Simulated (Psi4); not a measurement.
# BP86/def2-TZVPD (core potential, sweep point 6) run of InH2I (SMILES [H][In]([H])[I])

What is the vertical ionisation energy of InH2I at BP86/def2-TZVPD (core potential, sweep point 6)? 

The results are computed with Psi4 1.11.

4 further runs of the same task are left out: 4 set aside as unsound or not needed.

## 1. The structure to begin with

InH2I has 4 atoms, charge 0, and is taken as a singlet. SMILES: `[H][In]([H])[I]`. The shape comes from GFN2-xTB, which is rough for such elements, and wasn't checked as a minimum.

Bond lengths: In1–I4 2.672 Å, In1–H2 1.709 Å, In1–H3 1.710 Å. Angles: H2–In1–I4 119.9°, H3–In1–I4 119.8°, H2–In1–H3 120.2°.

## 2. A single-point energy at BP86/def2-TZVPD (core potential, sweep point 6)

Input file h2iin.py:

```python
import psi4

psi4.set_memory(1600000000)
psi4.set_num_threads(1)
psi4.core.set_output_file('run.log', False)

molecule = psi4.geometry("""
0 1
In     0.125040     0.207330    -0.001420
H      1.833750     0.177730     0.010550
H     -0.710450     1.699270    -0.020740
I     -1.248340    -2.084330     0.011610
symmetry c1
""")

psi4.set_options({
    'reference': 'rks',
    'puream': True,
    'scf_type': 'pk',
    'dft_radial_points': 99,
    'dft_spherical_points': 590,
})

energy_value, wavefunction = psi4.energy('bp86/def2-TZVPD', return_wfn=True)
print('E =', round(energy_value, 9))
```

The run is started by

```sh
$ python h2iin.py
```

run.log:

```text
[...]
    !!!  WARNING: ECP capability is in beta. Please check occupations closely.  !!!
[...]
  Running in c1 symmetry.
[...]
  Nuclear repulsion =  124.086351356355280
[...]
  Multiplicity = 1
[...]
  Nalpha       = 24
  Nbeta        = 24
[...]
    Number of basis functions: 133
[...]
   @RKS iter   1:  -488.53439193219515   -2.03077e+00   9.71558e-03 DIIS/ADIIS
[...]
   @RKS iter  11:  -489.32805422040713   -8.56346e-09   1.73468e-07 DIIS
[...]
    Orbital Energies [Eh]
    ---------------------
    Doubly Occupied:
       1A     -6.607330     2A     -4.671338     3A     -4.665512
       4A     -4.663694     5A     -4.511990     6A     -2.958230
       7A     -2.949115     8A     -2.945834     9A     -1.808748
      10A     -1.807137    11A     -1.805683    12A     -1.800828
      13A     -1.800741    14A     -0.723957    15A     -0.717510
      16A     -0.715644    17A     -0.715619    18A     -0.714389
      19A     -0.627241    20A     -0.406194    21A     -0.286467
      22A     -0.283379    23A     -0.248974    24A     -0.235765
[...]
  @RKS Final Energy:  -489.32805422040713
   => Energetics <=
    Nuclear Repulsion Energy =            124.0863513563552800
    One-Electron Energy =               -1101.5930248575514270
    Two-Electron Energy =                 528.0852365253548442
    DFT Exchange-Correlation Energy =     -39.9066172445658225
    Empirical Dispersion Energy =           0.0000000000000000
    VV10 Nonlocal Energy =                  0.0000000000000000
    Total Energy =                       -489.3280542204071253
[...]
 Multipole Moments:
 ------------------------------------------------------------------------------------
     Multipole            Electronic (a.u.)      Nuclear  (a.u.)        Total (a.u.)
 ------------------------------------------------------------------------------------
 L = 1.  Multiply by 2.5417464519 to convert [e a0] to [Debye]
 Dipole X            :         -0.9615066            1.2782014            0.3166948
 Dipole Y            :         -1.6149366            2.1408115            0.5258749
 Dipole Z            :          0.0074256           -0.0107111           -0.0032855
 Magnitude           :                                                    0.6138817
[...]
```

Standard output:

```text
E = -489.32805422
```

Wall time 24 s (1 thread of Intel Xeon Platinum 8259CL at 2.50GHz (Skylake/Cascade Lake), shared host); peak memory 0.92 GiB.

## 3. The doublet cation at the same level

Input file job.py:

```python
import psi4

psi4.set_memory(1600000000)
psi4.set_num_threads(1)
psi4.set_output_file('psi4.out', False)

mol = psi4.geometry("""
1 2
In     0.125040     0.207330    -0.001420
H      1.833750     0.177730     0.010550
H     -0.710450     1.699270    -0.020740
I     -1.248340    -2.084330     0.011610
units angstrom
symmetry c1
""")

psi4.set_options({
    'basis': 'def2-TZVPD',
    'reference': 'uks',
    'puream': True,
    'scf_type': 'pk',
    'dft_radial_points': 99,
    'dft_spherical_points': 590,
    'maxiter': 150,
})

e = psi4.energy('bp86', molecule=mol)
print('E =', round(e, 9))
```

The run is started by

```sh
$ python job.py
```

psi4.out:

```text
[...]
    !!!  WARNING: ECP capability is in beta. Please check occupations closely.  !!!
[...]
  Running in c1 symmetry.
[...]
  Nuclear repulsion =  124.086351356355280
[...]
  Multiplicity = 2
[...]
  Nalpha       = 24
  Nbeta        = 23
[...]
    Number of basis functions: 133
[...]
   @UKS iter   1:  -488.13749966906448   -1.63388e+00   9.59460e-03 DIIS/ADIIS
[...]
   @UKS iter  12:  -488.98449286921436   -1.58544e-07   3.81181e-07 DIIS
[...]
   @S^2 Observed:                7.533008741E-01
[...]
    Orbital Energies [Eh]
    ---------------------
    Alpha Occupied:
       1A     -6.861604     2A     -4.927463     3A     -4.921126
       4A     -4.914632     5A     -4.726090     6A     -3.170252
       7A     -3.163770     8A     -3.161059     9A     -2.065315
      10A     -2.064328    11A     -2.058925    12A     -2.053614
      13A     -2.052970    14A     -0.937571    15A     -0.931541
      16A     -0.931474    17A     -0.929455    18A     -0.926902
      19A     -0.872197    20A     -0.617635    21A     -0.509602
      22A     -0.506220    23A     -0.478987    24A     -0.473727
    Alpha Virtual:
      25A     -0.291822    26A     -0.285301    27A     -0.177020
[...]
  @UKS Final Energy:  -488.98449286921436
   => Energetics <=
    Nuclear Repulsion Energy =            124.0863513563552800
    One-Electron Energy =               -1090.4996279511858575
    Two-Electron Energy =                 517.0587521958020716
    DFT Exchange-Correlation Energy =     -39.6299684701858439
    Empirical Dispersion Energy =           0.0000000000000000
    VV10 Nonlocal Energy =                  0.0000000000000000
    Total Energy =                       -488.9844928692143640
[...]
 Multipole Moments:
 ------------------------------------------------------------------------------------
     Multipole            Electronic (a.u.)      Nuclear  (a.u.)        Total (a.u.)
 ------------------------------------------------------------------------------------
 L = 1.  Multiply by 2.5417464519 to convert [e a0] to [Debye]
 Dipole X            :         -0.8978245            1.2782014            0.3803769
 Dipole Y            :         -1.5063208            2.1408115            0.6344907
 Dipole Z            :          0.0069490           -0.0107111           -0.0037621
 Magnitude           :                                                    0.7397832
[...]
```

Standard output:

```text
E = -488.984492869
```

Wall time 34 s (1 thread of Intel Xeon Platinum 8259CL at 2.50GHz (Skylake/Cascade Lake), shared host); peak memory 0.92 GiB.

## 4. Results

Level: BP86/def2-TZVPD (core potential, sweep point 6).

| quantity | value |
| --- | --- |
| singlet InH2I: total energy | -489.32805 Eh |
| singlet InH2I: dipole moment | 1.56 D |
| singlet InH2I: HOMO energy | -6.42 eV |
| singlet InH2I: LUMO energy | -2.88 eV |
| singlet InH2I: HOMO–LUMO gap | 3.53 eV |
| doublet cation: total energy | -488.98449 Eh |
| doublet cation: HOMO energy (highest over α and β) | -12.70 eV |
| doublet cation: LUMO energy (lowest over α and β) | -12.23 eV |
| doublet cation: ⟨S²⟩ | 0.753 |
| vertical ionisation energy (to the doublet cation) | 9.349 eV |

In words: The vertical ionisation energy comes to 9.35 eV (902 kJ/mol). −ε(HOMO) before ionisation, 6.42 eV, is 2.93 eV below this ionisation energy.
